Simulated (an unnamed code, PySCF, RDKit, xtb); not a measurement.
# Solving AgSnSi+, step by step, part 2 of 2

Given the formula AgSnSi+ (charge +1) and nothing else, which arrangement of the atoms is the most stable in the gas at 200 K, and what are its properties?

xtb, the unnamed code and PySCF; isolated molecules. Earlier steps stand in the parts before.

### 13 Frequencies after a tight-binding relaxation (GFN2-xTB)

start.xyz

```xyz
3
c279at
Ag    -1.486961    -1.364565     0.342240
Si     0.290938     0.343411     0.933119
Sn    -1.185279    -0.118561     2.963529
```

Launch:

```bash
$ xtb start.xyz --gfn 2 --ohess tight --chrg 1 --uhf 2
```

Standard output, cut to the lines that bear on the results:

```text
* xtb version 6.7.1
[...]
          :  # basis functions                  30          :
[...]
          :  # electrons                        18          :
[...]
          :  Hamiltonian                  GFN2-xTB          :
[...]
          :  net charge                          1          :
          :  unpaired electrons                  2          :
[...]
   *** convergence criteria satisfied after 22 iterations ***
[...]
   *** GEOMETRY OPTIMIZATION CONVERGED AFTER 10 ITERATIONS ***
[...]
   *** convergence criteria satisfied after 3 iterations ***
[...]
         ::                     SUMMARY                     ::
         :::::::::::::::::::::::::::::::::::::::::::::::::::::
         :: total energy              -7.299873229657 Eh    ::
         :: gradient norm              0.000064660266 Eh/a0 ::
         :: HOMO-LUMO gap              1.040173968708 eV    ::
         ::.................................................::
         :: SCC energy                -7.306968137135 Eh    ::
         :: -> isotropic ES            0.062950857066 Eh    ::
         :: -> anisotropic ES         -0.018812934919 Eh    ::
         :: -> anisotropic XC         -0.023654285322 Eh    ::
         :: -> dispersion             -0.002888350610 Eh    ::
         :: repulsion energy           0.007094907479 Eh    ::
         :: add. restraining           0.000000000000 Eh    ::
         :: total charge               1.000000000000 e     ::
         :::::::::::::::::::::::::::::::::::::::::::::::::::::
[...]
        10        1.0000           -0.4680873             -12.7373 (HOMO)
        11                         -0.4298619             -11.6971 (LUMO)
[...]
     #   Z          covCN         q      C6AA      α(0)
     1  47 Ag       1.030     0.117   256.091    33.116
     2  14 Si       1.829     0.422   183.126    28.758
     3  50 Sn       1.054     0.461   485.446    48.335
[...]
molecular dipole:
                 x           y           z       tot (Debye)
 q only:       -1.147      -0.070       3.601
   full:       -2.733      -0.773       5.239      15.146
molecular quadrupole (traceless):
[...]
          | TOTAL ENERGY               -7.299873229625 Eh   |
          | TOTAL ENTHALPY             -7.293023327794 Eh   |
          | TOTAL FREE ENERGY          -7.330766095767 Eh   |
          | GRADIENT NORM               0.000064664736 Eh/α |
[...]
```

### 14 Electronic excitations (TD-CAM-B3LYP/def2-SVPD)

run.py

```python
from pyscf import gto, dft, tdscf

mol = gto.Mole()
mol.atom = 'Ag -1.486961 -1.364565 0.342240; Si 0.290938 0.343411 0.933119; Sn -1.185279 -0.118561 2.963529'
mol.verbose = 3
mol.ecp = {'Ag': 'def2-svp', 'Sn': 'def2-svp'}
mol.spin = 2
mol.basis = 'def2-svpd'
mol.max_memory = 1860
mol.charge = 1
mol.build()

mf = dft.UKS(mol, xc='cam-b3lyp')
mf = mf.density_fit(auxbasis='def2-universal-jkfit')
mf.grids.level = 2
mf.max_cycle = 100
mf.kernel()
if not mf.converged:
    mf = mf.newton().run(mf.mo_coeff, mf.mo_occ)

e_tot = mf.e_tot
print(f'total energy: {e_tot:.8f} hartree')

td = tdscf.TDA(mf)
td.nstates = 5
td.kernel()
td.analyze()
roots = td.e * 27.211386
osc = td.oscillator_strength()
print('state   eV      nm      f')
for i, (w, f) in enumerate(zip(roots, osc), 1):
    print('%3d %9.4f %8.1f %9.5f' % (i, w, 1239.842 / w, f))
```

Launch:

```bash
$ OMP_NUM_THREADS=1 python run.py
```

Standard output:

```text
WARN: HOMO -0.970938406930211 >= LUMO -1.01911953699397

converged SCF energy = -650.323858675128  <S^2> = 2.0093876  2S+1 = 3.0062519
total energy: -650.32385868 hartree
Excitation energies (eV)
[1.23646388 1.50492211 1.93733481 2.14081683 2.4243507 ]

** Excitation energies and oscillator strengths **
state   eV      nm      f
  1    1.2365   1002.7   0.00142
  2    1.5049    823.9   0.00004
  3    1.9373    640.0   0.00000
  4    2.1408    579.1   0.00850
  5    2.4244    511.4   0.00070
```

The roots found:

```csv
excited state,energy (eV),strength
1,1.236,0.0014
2,1.505,0.0000
3,1.937,0.0000
4,2.141,0.0085
5,2.424,0.0007
```

### 15 One electron fewer at the same geometry (PBE0/def2-TZVPD)

input.yaml

```yaml
crystal:
  periodic: [false, false, false]
  atoms:
    - {symbol: Ag, position_ang: [-1.486961, -1.364565, 0.342240]}
    - {symbol: Si, position_ang: [0.290938, 0.343411, 0.933119]}
    - {symbol: Sn, position_ang: [-1.185279, -0.118561, 2.963529]}
basis:
  gaussian: {orbitals: def2-TZVPD}
total_charge: 2
magnetization: {spin_polarized: true, initial_magnetization: 1}
hamiltonian: {xc: pbe0}
```

Launch:

```bash
$ dft run input.yaml --threads 1 --pin off --max-ram 2610MiB --events-out events.jsonl --progress --plain --runs-dir runs
```

Standard output:

```text
Warning: RAYON_NUM_THREADS=1 ignored (pool sized by the plan → 1); use --threads N
Functional definition: PBE0
  name "PBE0"
  parameter a = 0.25
  parameter kappa = 0.804
  parameter beta = 0.06672455060314922
  exchange = (1 - a)*pbe_x(kappa = kappa, mu = beta*pi^2/3) + a*exact_x
  correlation = pbe_c(beta = beta)
1170 factors; their error is unknown
mean field evaluation 1: about -17653.7959 eV, gradient 9.0e1 eV
mean field evaluation 2: about -16821.3107 eV, gradient 2.5e2 eV
mean field evaluation 4: about -17676.8472 eV, gradient 4.2e1 eV
mean field evaluation 8: about -17684.9495 eV, gradient 7.8e-1 eV
mean field evaluation 16: about -17685.0635 eV, gradient 4.1e-2 eV
mean field evaluation 32: about -17685.5920 eV, gradient 7.7e-6 eV
mean field evaluation 64: about -17684.7450 eV, gradient 5.0e0 eV
mean field -17685.59200320 eV, -649.9335183929 hartree, gradient 6.7e-6 eV, S^2 0.760413; 6 other end points of the search recorded, 0 dependent functions left out
reference -17685.59203589 eV, -649.9335195942 hartree; 27, 26 occupied and 112, 113 virtual orbitals, 1170 factors
Total energy: -17685.59203589 eV, -649.9335195942 hartree
```

Wall time 1.7 min (1 thread of Intel Xeon at 2.50GHz (Skylake/Cascade Lake), shared host); peak memory 0.6 GiB.

Difference from the parent: 12.89 eV. Only this spin of the product was run; a higher spin can lie lower.

### 16 One electron more at the same geometry (PBE0/def2-TZVPD)

input.yaml, as its differences from that of step 15:

```diff
@@ -1 +1,3 @@
+basis:
+  gaussian: {orbitals: def2-TZVPD}
 crystal:
@@ -6,5 +8,3 @@
     - {symbol: Sn, position_ang: [-1.185279, -0.118561, 2.963529]}
-basis:
-  gaussian: {orbitals: def2-TZVPD}
-total_charge: 2
+scf: {lower_state_search: off}
 magnetization: {spin_polarized: true, initial_magnetization: 1}
```

Launch:

```bash
$ dft run input.yaml --threads 1 --pin off --max-ram 2610MiB --events-out events.jsonl --progress --plain --runs-dir runs
```

Standard output, cut to the lines that bear on the results:

```text
Warning: RAYON_NUM_THREADS=1 ignored (pool sized by the plan → 1); use --threads N
Functional definition: PBE0
  name "PBE0"
[...]
1170 factors; their error is unknown
[...]
mean field -17705.31855607 eV, -650.6584558395 hartree, gradient 8.3e-6 eV, S^2 0.754350; 0 other end points of the search recorded, 0 dependent functions left out
reference -17705.31858496 eV, -650.6584569011 hartree; 28, 27 occupied and 111, 112 virtual orbitals, 1170 factors
Total energy: -17705.31858496 eV, -650.6584569011 hartree
Checks for a lower state left out: stability, starts, cluster_reference, orbital_swaps, neighbouring_geometries, increment
```

Wall time 13 s (1 thread of Intel Xeon at 2.50GHz (Skylake/Cascade Lake), shared host).

Parent less the species with the added electron: 6.83 eV.

### 17 The singlet at the same geometry (PBE0/def2-TZVPD)

input.yaml

```yaml
crystal:
  periodic: [false, false, false]
  atoms:
    - symbol: Ag
      position_ang: [-1.486961, -1.364565, 0.342240]
    - symbol: Si
      position_ang: [0.290938, 0.343411, 0.933119]
    - symbol: Sn
      position_ang: [-1.185279, -0.118561, 2.963529]
basis:
  gaussian:
    orbitals: def2-TZVPD
total_charge: 1
hamiltonian:
  xc: {name: PBE0}
```

Launch:

```bash
$ dft run input.yaml --threads 1 --pin off --max-ram 2610MiB --events-out events.jsonl --progress --plain --runs-dir runs
```

Standard output:

```text
Warning: RAYON_NUM_THREADS=1 ignored (pool sized by the plan → 1); use --threads N
Functional definition: PBE0
  name "PBE0"
  parameter a = 0.25
  parameter kappa = 0.804
  parameter beta = 0.06672455060314922
  exchange = (1 - a)*pbe_x(kappa = kappa, mu = beta*pi^2/3) + a*exact_x
  correlation = pbe_c(beta = beta)
1170 factors; their error is unknown
mean field evaluation 1: about -17682.5108 eV, gradient 8.6e1 eV
mean field evaluation 2: about -16925.3580 eV, gradient 3.7e2 eV
mean field evaluation 4: about -17689.4681 eV, gradient 4.9e1 eV
mean field evaluation 8: about -17697.1132 eV, gradient 4.8e-1 eV
mean field evaluation 16: about -17697.2249 eV, gradient 2.4e-3 eV
mean field evaluation 32: about -17697.9541 eV, gradient 7.6e-6 eV
mean field -17697.95409570 eV, -650.3878169128 hartree, gradient 2.7e-6 eV, S^2 0.000000; 3 other end points of the search recorded, 0 dependent functions left out
reference -17697.95412738 eV, -650.3878180770 hartree; 27, 27 occupied and 112, 112 virtual orbitals, 1170 factors
Total energy: -17697.95412738 eV, -650.3878180770 hartree
```

Run time: 31 s. Hardware: 1 thread of Intel Xeon at 2.50GHz (Skylake/Cascade Lake), shared host.

It lies 0.53 eV above the triplet.

### 18 Stability of the SCF solution (PBE0/def2-SVP)

start.xyz, as its differences from that of step 13:

```diff
@@ -1,3 +1,3 @@
 3
-c279at
+AgSiSn
 Ag    -1.486961    -1.364565     0.342240
```

calc.py

```python
# [Si+]1=[Sn+][Ag-]1
from pyscf import gto, dft

mol = gto.M(
    atom='start.xyz',
    verbose=3,
    max_memory=1860,
    basis='def2-svp',
    ecp={'Ag': 'def2-svp', 'Sn': 'def2-svp'},
    spin=2,
    charge=1,
)

calc0 = dft.UKS(mol, xc='pbe0')
calc0 = calc0.density_fit(auxbasis='def2-universal-jkfit')
calc0.max_cycle = 100
calc0.grids.level = 3
calc0.kernel()
if not calc0.converged:
    calc0 = calc0.newton().run(calc0.mo_coeff, calc0.mo_occ)

e_final = calc0.e_tot
print(f'total energy: {e_final:.8f} hartree')
mo_i, mo_e, stable_i, stable_e = calc0.stability(internal=True, external=True, return_status=True)
print('stable: internal', stable_i, 'external', stable_e)
```

Launch:

```bash
$ OMP_NUM_THREADS=1 python calc.py
```

Standard output:

```text
WARN: HOMO -0.986221185692281 >= LUMO -1.03787437381959

WARN: HOMO -0.131573094180987 >= LUMO -0.139734705800203

WARN: HOMO -0.337148506160637 >= LUMO -0.340176963400322

converged SCF energy = -650.263791442634  <S^2> = 2.008019  2S+1 = 3.0053413
total energy: -650.26379144 hartree
<class 'pyscf.df.df_jk.DFUKS'> wavefunction is stable in the internal stability analysis
<class 'pyscf.df.df_jk.DFUKS'> wavefunction is stable in the real -> complex stability analysis
<class 'pyscf.df.df_jk.DFUKS'> wavefunction has an UHF/UKS -> GHF/GKS instability
stable: internal True external False
```

The stability test raises a flag; for an open shell a flag towards a general spinor solution can be the free rotation of the spin.

### 19 Results

The summary covers parts 1 to 2.

| quantity | value |
| --- | --- |
| lowest structure found | [Si]1[Ag][Sn]1 ‡, triplet, Cs |
| next finalist | [Si]1[Ag][Sn]1 ‡, singlet, 7.9 kcal/mol higher in G |
| share at equilibrium, among the finalists | 100.0 % |
| funnel | 5 starts, 3 minima at GFN2-xTB, 5 screening runs, 4 relaxed, 3 ranked |
| harmonic wavenumbers, lowest and highest (B3LYP-D3(BJ)/def2-SVP) | 96 and 306 cm⁻¹ |
| rotational constants, same geometry | 0.1554, 0.03501, 0.02858 cm⁻¹ |
| HOMO energy (highest over α and β) (PBE0/def2-TZVPD) | -11.01 eV |
| LUMO energy (lowest over α and β) (PBE0/def2-TZVPD) | -8.50 eV |
| lowest excitation (TD-CAM-B3LYP/def2-SVPD) | 1.24 eV (f = 0.001) |
| vertical ionisation energy (to the doublet ion of charge +2) | 12.89 eV |
| vertical recombination energy (electron added) | 6.83 eV |
| vertical singlet less triplet | +0.53 eV |

What this shows: `[Si]1[Ag][Sn]1` ‡ comes out lowest. The margin of 7.9 kcal/mol over the next finalist is beyond the usual error of the last level; it says nothing of structures that weren't ranked. B3LYP-D3(BJ)/def2-SVP and MP2/def2-TZVPP already put its bonding pattern lowest among the structures in one piece; HF/def2-TZVPP favours the triplet [Si][Sn][Ag] ‡. Spin-orbit coupling, which matters for elements this heavy, is left out. The stability test raises a flag; for an open shell a flag towards a general spinor solution can be the free rotation of the spin. The search is not exhaustive (a finite list of starts, one conformer a finalist), so a lower isomer can't be ruled out.

‡ marks the bonded skeleton alone, with all bonds drawn single: no Lewis structure was assigned that passes a check against the bond lengths.
